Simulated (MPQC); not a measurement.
**H2InS (SMILES [SH][InH]): UHF/3-21G**

Aim: energy and forces of H2InS. 

Program for the calculation: MPQC 2.3.1.

## Step 1: The structure to begin with

The species is H2InS (4 atoms), typed as a doublet with charge 0. SMILES: `[SH][InH]`. Geometry: a GFN2-xTB relaxation, a rough one for these elements and not checked as a minimum.

Bond lengths: S1–In2 2.595 Å, S1–H3 1.330 Å. Angles: In2–S1–H3 90.7°.

## Step 2: Energy and forces at UHF/3-21G

File mol.in:

```
molecule<Molecule>: (
    symmetry = c1
    unit = angstrom
    { atoms geometry } = {
        S  [ -0.086270 -1.684180 -0.218170 ]
        In [ -0.131030 0.872110 -0.662930 ]
        H  [ -0.944010 -1.540130 0.787930 ]
        H  [ 1.161310 2.352200 0.093180 ]
    }
)
basis<GaussianBasisSet>: (
    name = "3-21G"
    molecule = $:molecule
    basisdir = "."
    puream = yes
)
mpqc: (
    checkpoint = no
    savestate = no
    restart = no
    do_energy = yes
    do_gradient = yes
    optimize = no
    mole<UHF>: (
        molecule = $:molecule
        basis = $:basis
        total_charge = 0
        multiplicity = 2
        memory = 1000000000
        print_evals = yes
        maxiter = 120
        value_accuracy = 1e-08
    )
)
```

The basis set 3-21G is read from a file made from the Basis Set Exchange's data (not shown).

Command:

```
$ mpqc mol.in > mol.out
```

Log:

```text
MPQC: Massively Parallel Quantum Chemistry
                                   Version 2.3.1

  Using IntegralV3 by default for molecular integrals evaluation

  USCF::init: total charge = 0

  alpha = [ 34 ]
  beta  = [ 33 ]

  Molecular formula H2InS

  MPQC options:
    matrixkit     = <ReplSCMatrixKit>
    restart       = no
    checkpoint    = no
    savestate     = no
    do_energy     = yes
    do_gradient   = yes
    optimize      = no
    write_pdb     = no
    print_mole    = yes
    print_timings = yes

  SCF::compute: energy accuracy = 1.0000000e-08

  nuclear repulsion energy =  189.5189204951

  Starting from core Hamiltonian guess

  Using symmetric orthogonalization.
  n(basis):            48
  Maximum orthogonalization residual = 3.38451
  Minimum orthogonalization residual = 0.0513748
  Beginning iterations.  Basis is 3-21G.
  iter     1 energy = -6104.8276023910 delta = 3.79636e-01
  iter     2 energy = -6111.1720204497 delta = 7.56032e-02
  iter     3 energy = -6111.4150086795 delta = 3.52133e-02
  iter     4 energy = -6111.4308529302 delta = 4.93547e-03
  iter     5 energy = -6111.4352286966 delta = 2.62497e-03
  iter     6 energy = -6111.4372637691 delta = 1.73858e-03
  iter     7 energy = -6111.4383763106 delta = 1.12773e-03
  iter     8 energy = -6111.4391172589 delta = 9.68714e-04
  iter     9 energy = -6111.4397714591 delta = 1.25369e-03
  iter    10 energy = -6111.4399280124 delta = 5.61322e-04
  [... 22 further iterations ...]
  iter    33 energy = -6111.4402747724 delta = 2.91276e-07
  iter    34 energy = -6111.4402747733 delta = 2.83666e-07
  iter    35 energy = -6111.4402747760 delta = 2.07158e-07
  iter    36 energy = -6111.4402747772 delta = 1.92292e-07
  iter    37 energy = -6111.4402747776 delta = 7.28358e-08
  iter    38 energy = -6111.4402747777 delta = 4.79514e-08
  iter    39 energy = -6111.4402747778 delta = 3.40649e-08
  iter    40 energy = -6111.4402747777 delta = 2.40326e-08
  iter    41 energy = -6111.4402747744 delta = 2.01760e-08
  iter    42 energy = -6111.4402747744 delta = 1.27426e-08

  <S^2>exact = 0.750000
  <S^2>      = 0.817401

  total scf energy = -6111.4402747744

  SCF::compute: gradient accuracy = 1.0000000e-06

  Total Gradient:
       1   S  -0.0105669355  -0.0102983598   0.0093547559
       2  In  -0.0141171833  -0.0154443795  -0.0053833559
       3   H   0.0101813732   0.0042225483  -0.0122315340
       4   H   0.0145027457   0.0215201910   0.0082601339
Value of the MolecularEnergy: -6111.4402747744

  Gradient of the MolecularEnergy:
      1   -0.0105669355
      2   -0.0102983598
      3    0.0093547559
      4   -0.0141171833
      5   -0.0154443795
      6   -0.0053833559
      7    0.0101813732
      8    0.0042225483
      9   -0.0122315340
     10    0.0145027457
     11    0.0215201910
     12    0.0082601339

  Function Parameters:
    value_accuracy    = 8.195787e-09 (1.000000e-08) (computed)
    gradient_accuracy = 8.195787e-07 (1.000000e-06) (computed)
    hessian_accuracy  = 0.000000e+00 (1.000000e-04)

  Molecule:
    Molecular formula: H2InS
    molecule<Molecule>: (
      symmetry = c1
      unit = "angstrom"
      {  n atoms                        geometry                     }={
         1     S [   -0.0862700000    -1.6841800000    -0.2181700000]
         2    In [   -0.1310300000     0.8721100000    -0.6629300000]
         3     H [   -0.9440100000    -1.5401300000     0.7879300000]
         4     H [    1.1613100000     2.3522000000     0.0931800000]
      }
    )
    Atomic Masses:
       31.97207  114.82000    1.00783    1.00783

  Electronic basis:
    GaussianBasisSet:
      nbasis = 48
      nshell = 24
      nprim  = 54
      name = "3-21G"
  SCF Parameters:
    maxiter = 120
    density_reset_frequency = 10
    level_shift = 0.250000

  UnrestrictedSCF Parameters:
    charge = 0.0000000000
    nalpha = 34
    nbeta = 33
    alpha = [ 34 ]
    beta  = [ 33 ]

                               CPU Wall
mpqc:                         3.64 3.64
  calc:                       3.64 3.64
    compute gradient:         0.25 0.25
      nuc rep:                0.00 0.00
      one electron gradient:  0.01 0.01
      overlap gradient:       0.00 0.00
      two electron gradient:  0.24 0.24
    vector:                   3.39 3.39
      density:                0.01 0.01
      evals:                  0.04 0.04
      extrap:                 0.03 0.03
      fock:                   3.20 3.20
  input:                      0.00 0.00
```

It took 3.9 s on 1 thread of Arm Neoverse V2, shared host; peak memory 0.14 GiB.

## Step 3: Results

Level: UHF/3-21G.

```
                quantity           value
            total energy  -6111.44027 Eh
                    ⟨S²⟩           0.817
largest force on an atom      1.400 eV/Å
```

What this shows: The largest force is 1.40 eV/Å: the shape isn't a stationary point for this species at this level. Relativity is left out although the molecule holds a heavy atom.
